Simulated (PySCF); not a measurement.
# C₃H₁₀P₂Si₂: runs on many settings, part 2 of 2

PySCF 2.14.0. Atoms count from 0.

### Step 6. Spin-spin couplings: PBE0/def2-SVPD

The job: settings as JSON, then the geometry in Å.

```
{"job": {"kind": "j", "xc": "PBE0", "basis": "def2-SVPD", "scf": {"guess": "1e", "max_cycle": 70}}, "charge": 0, "multiplicity": 1}
C     -2.197932     0.803013     0.920355
C     -1.645339     0.493553    -0.240551
C     -1.341374    -0.894448    -0.677823
Si     0.499548    -1.216015    -0.275357
P      1.711792     0.505579    -1.133621
Si     1.834975     1.107329     1.048851
P      0.768498    -0.690761     1.918556
H     -2.369587     1.823062     1.218988
H     -2.525534     0.040183     1.608251
H     -1.321804     1.273909    -0.920379
H     -1.514734    -1.013217    -1.745408
H     -1.958954    -1.612943    -0.142150
H      0.975016    -2.547445    -0.670232
H      2.908236    -0.188436    -1.130905
H      1.038826     2.310610     1.272772
H      3.210497     1.260338     1.522377
H      1.920872    -1.442279     2.065829
```

Method: PBE0/def2-SVPD indirect spin-spin coupling, non-relativistic, gas phase.

Output:

```text
final grid: 135048 points
cycle   1  E = -798.7895154972  dE =  5.033e+02  |g| = 2.513e+01  |ddm| = 1.859e+03
cycle   2  E = -1181.4531180050  dE = -3.827e+02  |g| = 9.240e+00  |ddm| = 1.889e+03
cycle   3  E = -946.3112570658  dE =  2.351e+02  |g| = 2.143e+01  |ddm| = 7.275e+02
cycle   4  E = -1261.7931335681  dE = -3.155e+02  |g| = 1.352e+01  |ddm| = 5.242e+02
cycle   5  E = -1298.7376825764  dE = -3.694e+01  |g| = 1.102e+01  |ddm| = 1.602e+02
cycle   6  E = -1334.4393066096  dE = -3.570e+01  |g| = 8.746e+00  |ddm| = 3.834e+01
cycle   7  E = -1353.7200045809  dE = -1.928e+01  |g| = 6.196e+00  |ddm| = 6.431e+01
cycle   8  E = -1373.1299425052  dE = -1.941e+01  |g| = 4.110e+00  |ddm| = 6.714e+01
cycle   9  E = -1365.0544089340  dE =  8.076e+00  |g| = 6.579e+00  |ddm| = 2.210e+01
cycle  10  E = -1380.2262585204  dE = -1.517e+01  |g| = 1.487e+00  |ddm| = 1.751e+01
cycle  11  E = -1380.6603626696  dE = -4.341e-01  |g| = 8.385e-01  |ddm| = 4.603e+00
cycle  12  E = -1380.8935963007  dE = -2.332e-01  |g| = 3.051e-01  |ddm| = 2.659e+00
cycle  13  E = -1380.9247168271  dE = -3.112e-02  |g| = 8.220e-02  |ddm| = 7.922e-01
cycle  14  E = -1380.9264109088  dE = -1.694e-03  |g| = 4.127e-02  |ddm| = 2.121e-01
cycle  15  E = -1380.9268948969  dE = -4.840e-04  |g| = 6.527e-03  |ddm| = 8.205e-02
cycle  16  E = -1380.9269074007  dE = -1.250e-05  |g| = 1.915e-03  |ddm| = 1.756e-02
cycle  17  E = -1380.9269083929  dE = -9.921e-07  |g| = 6.691e-04  |ddm| = 4.814e-03
cycle  18  E = -1380.9269085516  dE = -1.588e-07  |g| = 1.465e-04  |ddm| = 1.853e-03
cycle  19  E = -1380.9269085582  dE = -6.577e-09  |g| = 4.599e-05  |ddm| = 4.282e-04
cycle  20  E = -1380.9269085589  dE = -7.333e-10  |g| = 1.911e-05  |ddm| = 1.611e-04
converged SCF energy = -1380.9269085589

Indirect spin-spin couplings (Hz)
  i      j    bonds     total        FC       PSO       DSO        SD
  0 C    1 C    1    183.778   192.081    -8.479     0.177         -
  0 C    2 C    2     -3.074    -2.724    -0.329    -0.021         -
  0 C    3 Si   3    -12.647   -12.050    -0.160     0.005    -0.441
  0 C    4 P    4     -0.319    -0.363     0.062    -0.032     0.013
  0 C    5 Si   5     -0.633    -0.626    -0.004    -0.014     0.011
  0 C    6 P    4      6.573     6.356     0.107     0.073     0.036
  0 C    7 H    1    200.801   199.889     0.225     0.687         -
  0 C    8 H    1    198.580   197.645     0.192     0.743         -
  0 C    9 H    2     -6.006    -4.376    -1.194    -0.436         -
  0 C   10 H    3     11.311    11.516     0.214    -0.420         -
  0 C   11 H    3      7.729     7.992    -0.329     0.066         -
  0 C   12 H    4      2.400     2.568     0.139    -0.308         -
  0 C   13 H    5     -0.309    -0.139     0.125    -0.295         -
  0 C   14 H    6      0.369     0.203    -0.062     0.229         -
  0 C   15 H    6      0.424     0.565     0.080    -0.221         -
  0 C   16 H    5      0.867     1.075     0.104    -0.312         -
  1 C    2 C    1     91.628    92.809    -1.433     0.252         -
  1 C    3 Si   2     13.227    12.873     0.054    -0.049     0.350
  1 C    4 P    3     10.433    10.329     0.042     0.076    -0.014
  1 C    5 Si   4      0.314     0.321     0.009    -0.029     0.013
  1 C    6 P    3      7.201     7.274    -0.037     0.062    -0.098
  1 C    7 H    2     -6.825    -5.105    -1.273    -0.447         -
  1 C    8 H    2    -10.089    -8.324    -1.360    -0.405         -
  1 C    9 H    1    193.782   192.720     0.039     1.023         -
  1 C   10 H    2    -12.051   -11.926    -0.092    -0.033         -
  1 C   11 H    2    -10.249   -10.008    -0.197    -0.043         -
  1 C   12 H    3      3.933     4.190     0.098    -0.355         -
  1 C   13 H    4      1.326     1.528     0.091    -0.293         -
  1 C   14 H    5      0.429     0.259    -0.066     0.235         -
  1 C   15 H    5     -0.594    -0.422     0.075    -0.247         -
  1 C   16 H    4      1.200     1.405     0.114    -0.318         -
  2 C    3 Si   1    -54.975   -55.525     1.707    -0.128    -1.029
  2 C    4 P    2     20.142    19.661     0.252     0.017     0.213
  2 C    5 Si   3      0.066     0.071    -0.008     0.016    -0.013
  2 C    6 P    2     19.951    19.485     0.238     0.022     0.206
  2 C    7 H    3     14.148    14.318     0.253    -0.423         -
  2 C    8 H    3      9.259     9.292    -0.122     0.089         -
  2 C    9 H    2      2.488     2.611    -0.021    -0.103         -
  2 C   10 H    1    164.492   162.373     1.150     0.968         -
  2 C   11 H    1    162.112   160.024     1.090     0.998         -
  2 C   12 H    2      6.697     6.931    -0.085    -0.149         -
  2 C   13 H    3      3.789     4.045     0.058    -0.314         -
  2 C   15 H    4      0.860     1.085     0.083    -0.308         -
  2 C   16 H    3      3.609     3.866     0.055    -0.313         -
  3 Si   4 P    1     14.313    25.554    -2.233    -0.125    -8.883
  3 Si   5 Si   2    -15.216   -14.887    -0.296     0.026    -0.060
  3 Si   6 P    1     10.475    20.836    -1.455    -0.127    -8.778
  3 Si   7 H    4      4.307     4.296    -0.166     0.151     0.025
  3 Si   8 H    4      3.893     3.974    -0.077    -0.001    -0.003
  3 Si   9 H    3     -2.984    -2.955    -0.040    -0.037     0.048
  3 Si  10 H    2      8.970     9.037     0.129    -0.004    -0.192
  3 Si  11 H    2      7.759     7.765     0.171    -0.019    -0.158
  3 Si  12 H    1   -180.265  -180.935     1.152    -0.401    -0.081
  3 Si  13 H    2      6.181     6.431    -0.036    -0.082    -0.132
  3 Si  14 H    3      0.719     0.497     0.063     0.129     0.029
  3 Si  15 H    3     -1.609    -1.930     0.082     0.195     0.045
  3 Si  16 H    2      4.950     5.156     0.020    -0.087    -0.139
  4 P    5 Si   1     17.651    29.233    -2.481    -0.107    -8.994
  4 P    6 P    2    -10.614     4.403   -15.740    -0.033     0.756
  4 P    7 H    5      0.557     0.547     0.187    -0.134    -0.043
  4 P    8 H    5      0.767     0.911     0.204    -0.287    -0.061
  4 P    9 H    4      1.643     1.235     0.016     0.507    -0.116
  4 P   10 H    3      0.281     0.099     0.079     0.044     0.059
  4 P   11 H    3      8.980     9.193     0.258    -0.478     0.007
  4 P   12 H    2      4.055     3.919     0.299    -0.251     0.088
  4 P   13 H    1    154.999   148.118     6.693     0.732    -0.544
  4 P   14 H    2     32.961    32.455     0.471    -0.161     0.195
  4 P   15 H    2      1.694     1.609     0.273    -0.256     0.068
  4 P   16 H    3     -1.938    -0.770    -0.801    -0.139    -0.229
  5 Si   6 P    1     19.582    30.878    -2.287    -0.109    -8.900
  5 Si   8 H    6      0.216     0.202    -0.062     0.055     0.020
  5 Si   9 H    5     -0.310    -0.257     0.023    -0.105     0.029
  5 Si  10 H    4      0.444     0.332    -0.091     0.175     0.028
  5 Si  11 H    4      0.345     0.235    -0.090     0.173     0.027
  5 Si  12 H    3     -1.754    -2.033     0.018     0.219     0.042
  5 Si  13 H    2      6.929     7.211    -0.107    -0.044    -0.131
  5 Si  14 H    1   -182.225  -182.631     0.858    -0.339    -0.113
  5 Si  15 H    1   -178.439  -178.946     0.938    -0.316    -0.114
  5 Si  16 H    2      6.790     7.064    -0.094    -0.048    -0.132
  6 P    7 H    5      1.046     0.867     0.269    -0.045    -0.044
  6 P    8 H    5      5.119     4.792     0.020     0.340    -0.032
  6 P    9 H    4     -1.536    -1.549     0.231    -0.148    -0.071
  6 P   10 H    3      7.029     7.221     0.273    -0.484     0.019
  6 P   11 H    3      3.703     3.460     0.117     0.089     0.038
  6 P   12 H    2      5.345     5.307     0.212    -0.263     0.089
  6 P   13 H    3     -1.937    -0.750    -0.815    -0.139    -0.234
  6 P   14 H    2     32.020    31.485     0.488    -0.155     0.201
  6 P   15 H    2      1.745     1.691     0.250    -0.261     0.065
  6 P   16 H    1    153.013   146.086     6.735     0.753    -0.561
  7 H    8 H    2     -4.672    -4.136     2.675    -3.211         -
  7 H    9 H    3      9.151     9.308     0.212    -0.368         -
  7 H   10 H    4     -1.493    -1.112     1.204    -1.585         -
  7 H   11 H    4     -0.985    -0.568     1.094    -1.512         -
  7 H   12 H    5     -1.434    -0.775     0.644    -1.303         -
  7 H   13 H    6     -0.514     0.111     0.457    -1.082         -
  7 H   14 H    7      0.745     0.083    -0.522     1.183         -
  7 H   15 H    7     -0.598    -0.099     0.237    -0.736         -
  7 H   16 H    6     -0.663     0.093     0.518    -1.274         -
  8 H    9 H    3     13.414    14.601     1.812    -2.999         -
  8 H   10 H    4     -2.039    -1.757     1.055    -1.338         -
  8 H   11 H    4     -0.153    -0.828    -1.043     1.718         -
  8 H   12 H    5     -1.321    -0.836     0.315    -0.801         -
  8 H   13 H    6     -0.461     0.164     0.474    -1.099         -
  8 H   15 H    7     -0.781    -0.196     0.342    -0.927         -
  8 H   16 H    6     -0.230     0.558     0.274    -1.062         -
  9 H   10 H    3      5.097     4.696     0.194     0.206         -
  9 H   11 H    3      7.799     8.422     1.871    -2.494         -
  9 H   12 H    4     -0.630     0.231     0.550    -1.411         -
  9 H   13 H    5     -0.369     0.610     0.300    -1.278         -
  9 H   14 H    6      0.765     0.108    -0.530     1.187         -
  9 H   15 H    6     -0.579     0.144     0.220    -0.943         -
  9 H   16 H    5     -1.186    -0.363     0.535    -1.357         -
 10 H   11 H    2    -13.199   -13.319     2.052    -1.932         -
 10 H   12 H    3     -0.032     0.078     0.149    -0.260         -
 10 H   13 H    4     -0.801    -0.166     0.319    -0.954         -
 10 H   14 H    5     -0.299    -0.036     0.454    -0.717         -
 10 H   15 H    5     -0.867    -0.132     0.474    -1.209         -
 10 H   16 H    4     -0.892    -0.098     0.618    -1.413         -
 11 H   12 H    3     -0.024     0.104     0.137    -0.266         -
 11 H   13 H    4     -0.649     0.145     0.600    -1.393         -
 11 H   14 H    5     -0.306    -0.037     0.468    -0.736         -
 11 H   15 H    5     -0.809    -0.071     0.471    -1.208         -
 11 H   16 H    4     -0.640    -0.013     0.295    -0.922         -
 12 H   13 H    3      4.843     4.315    -0.148     0.675         -
 12 H   15 H    4      1.680     2.306     0.269    -0.896         -
 12 H   16 H    3      3.441     2.938    -0.149     0.652         -
 13 H   14 H    3      4.536     5.917     0.532    -1.913         -
 13 H   15 H    3      6.302     5.721    -0.128     0.710         -
 13 H   16 H    4      0.881     0.367    -0.268     0.782         -
 14 H   15 H    2      5.247     6.680     0.543    -1.976         -
 14 H   16 H    3      4.233     5.619     0.529    -1.915         -
 15 H   16 H    3      5.638     5.067    -0.130     0.701         -
```

Run time: 2 min. Hardware: 1 thread of Arm Neoverse V1, shared host; peak memory 1.1 GiB.

Despite a poor start guess, the SCF converged in 20 cycles.

The basis is not made for couplings: without tight functions at the nuclei these values are rough.

Beyond four bonds or across contacts, the largest of 1 Hz or more: P6–H8 5.1 Hz, H7–H12 -1.4 Hz, H8–H12 -1.3 Hz, H9–H16 -1.2 Hz.

Couplings of 1 Hz or more over one to four bonds, nine at most for each number, with means over like pairs (isotopes 13C, 1H, 31P, 29Si):

| pair | bonds | J (Hz) | Fermi contact (Hz) | dihedral (°) |
| --- | --- | --- | --- | --- |
| C0–H7 | 1 | 200.8 | 199.9 | – |
| C0–H8 | 1 | 198.6 | 197.6 | – |
| C1–H9 | 1 | 193.8 | 192.7 | – |
| C0–C1 | 1 | 183.8 | 192.1 | – |
| Si5–H14 | 1 | -182.2 | -182.6 | – |
| Si3–H12 | 1 | -180.3 | -180.9 | – |
| Si5–H15 | 1 | -178.4 | -178.9 | – |
| C2–H10 | 1 | 163.3 | 161.2 | – |
| P4–H13 | 1 | 154.0 | 147.1 | – |
| P4–H14 | 2 | 32.5 | 32.0 | – |
| C2–P4 | 2 | 20.0 | 19.6 | – |
| Si3–Si5 | 2 | -15.2 | -14.9 | – |
| C1–Si3 | 2 | 13.2 | 12.9 | – |
| H10–H11 | 2 | -13.2 | -13.3 | – |
| C1–H10 | 2 | -11.2 | -11.0 | – |
| P4–P6 | 2 | -10.6 | 4.4 | – |
| C1–H8 | 2 | -10.1 | -8.3 | – |
| Si3–H10 | 2 | 8.4 | 8.4 | – |
| C2–H7 | 3 | 14.1 | 14.3 | 178 |
| H8–H9 | 3 | 13.4 | 14.6 | 180 |
| C0–Si3 | 3 | -12.6 | -12.1 | -97 |
| C0–H10 | 3 | 9.5 | 9.8 | – |
| C2–H8 | 3 | 9.3 | 9.3 | -4 |
| H7–H9 | 3 | 9.2 | 9.3 | 2 |
| C1–P4 | 3 | 8.8 | 8.8 | -51 |
| P4–H11 | 3 | 8.0 | 8.2 | -171 |
| H9–H10 | 3 | 6.4 | 6.6 | – |
| Si3–H7 | 4 | 4.3 | 4.3 | – |
| Si3–H8 | 4 | 3.9 | 4.0 | – |
| C0–P4 | 4 | 3.1 | 3.0 | – |
| C0–H12 | 4 | 2.4 | 2.6 | – |
| H12–H15 | 4 | 1.7 | 2.3 | – |
| C1–H13 | 4 | 1.3 | 1.5 | – |
| H7–H10 | 4 | -1.2 | -0.8 | – |
| H8–H10 | 4 | -1.1 | -1.3 | – |

Means hide unlike values in this fixed geometry: C0–P4 from -0.3 to 6.6 Hz. They hold only if the pairs exchange fast.

The spin-dipole term was solved for some atoms only; pairs without it lack that part.

Joined with the shifts from before (PBE0/pcSseg-1, unscaled), the couplings predict the line list below for 400 MHz.

¹H NMR δ 6.58 (m, 1H), 5.82 (m, 1H), 5.78 (m, 1H), 5.49 (ttq, J = 4.7, 4.1, 1.5 Hz, 1H), 4.98 (m, 1H), 4.59 (tdt, J = 32.5, 5.2, 4.4 Hz, 1H), 2.46 (m, 2H), 1.91 (dtt, J = 6.4, 5.0, 1.2 Hz, 2H). The letters are first-order; like nuclei with unlike couplings give more lines.

### Step 7. Side by side: NMR shifts

Isotropic shieldings (ppm) of some atoms, chosen among heavy atoms and hydrogens apart, means over like atoms, with basis size and wall time:

| run | C1 | C0 | H8 | H13 | Si3 | Si5 | P4 | functions | time |
| --- | --- | --- | --- | --- | --- | --- | --- | --- | --- |
| PBE0/pcSseg-1 | 48.9 | 59.9 | 25.90 | 29.25 | 367.1 | 411.5 | 547.9 | 197 | 32 s |
| OLYP/def2-SVPD in dimethylsulfoxide | 63.2 | 82.0 | 26.20 | 28.95 | 410.4 | 444.1 | 598.0 | 236 | 37 s |

### Step 8. Side by side: electronic excitations

Excitations and ground-state properties, with basis size and wall time:

| run | lowest singlet (eV) | brightest (eV) | f | gap (eV) | α (Å³) | μ (D) | functions | time |
| --- | --- | --- | --- | --- | --- | --- | --- | --- |
| PBE0/def2-SVPD | 4.58 | 5.78 | 0.028 | 5.77 | 20.58 | 0.71 | 236 | 40 s |
| WP04/def2-SVPD | 4.62 | 4.62 | 0.003 | 5.14 | 19.50 | 0.63 | 236 | 39 s |

### Step 9. Summary of results

This closing draws on all 2 parts.

| quantity | value |
| --- | --- |
| ¹³C shifts against TMS (PBE0/pcSseg-1) | 138.0, 127.0, 27.5 ppm |
| ¹H shifts against TMS (PBE0/pcSseg-1, means over atoms taken as alike) | 6.58, 5.82, 5.78, 5.49, 4.98, 4.59, 2.46, 1.91 ppm |
| ²⁹Si shifts against TMS (PBE0/pcSseg-1) | -18.0, -62.3 ppm |
| ³¹P shifts against H3PO4 (PBE0/pcSseg-1, means over atoms taken as alike) | -229.6 ppm |
| lowest singlet (PBE0/def2-SVPD) | 4.58 eV (271 nm), f = 0.002 |
| brightest single state of those computed | state 6, 5.78 eV, f = 0.028 |
| lowest triplet | 4.09 eV |
| largest coupling of the table (PBE0/def2-SVPD) | ¹J(C,H) C0–H7, 200.8 Hz |
| range of the shielding of P4 (with its like atoms) | 547.9 to 598.0 ppm |
| range of the lowest singlet | 4.58 to 4.62 eV |

Single values in the summary come from the first sound run of each kind (PBE0/pcSseg-1; PBE0/def2-SVPD; PBE0/def2-SVPD), which need not be the best level. The most deshielded hydrogen is H9 (hydrogen on an alkene CH), at 6.58 ppm: a vinylic proton, deshielded by the sp2 carbon and the C=C anisotropy. The first singlet state (HOMO→LUMO 0.97) lies at 4.58 eV and is weak; of the 6 states computed, the strongest absorption comes from state 6 at 5.78 eV (the last computed, so partners may be missing). The lowest triplet lies 0.49 eV below the lowest singlet (triplets in Tamm-Dancoff, singlets in full TDDFT). Of the pairs tabulated at PBE0/def2-SVPD, C0–H7 couples most strongly (200.8 Hz; Fermi contact 199.9 Hz). Couplings across rotatable bonds belong to this one conformer; where others are populated, the observed values are averages. The lowest singlet runs from 4.58 eV (PBE0/def2-SVPD) to 4.62 eV (WP04/def2-SVPD), while the orbital gap spans 5.14 to 5.77 eV: the excitation energy moves far less from run to run than the orbital gap does. Some runs use the Tamm-Dancoff approximation and others full TDDFT, which shifts states apart from functional and basis. The lowest state need not be the same one in every run. The runs solved for a few states only, so the brightest column depends on that window. Couplings from bases without tight functions are rough.
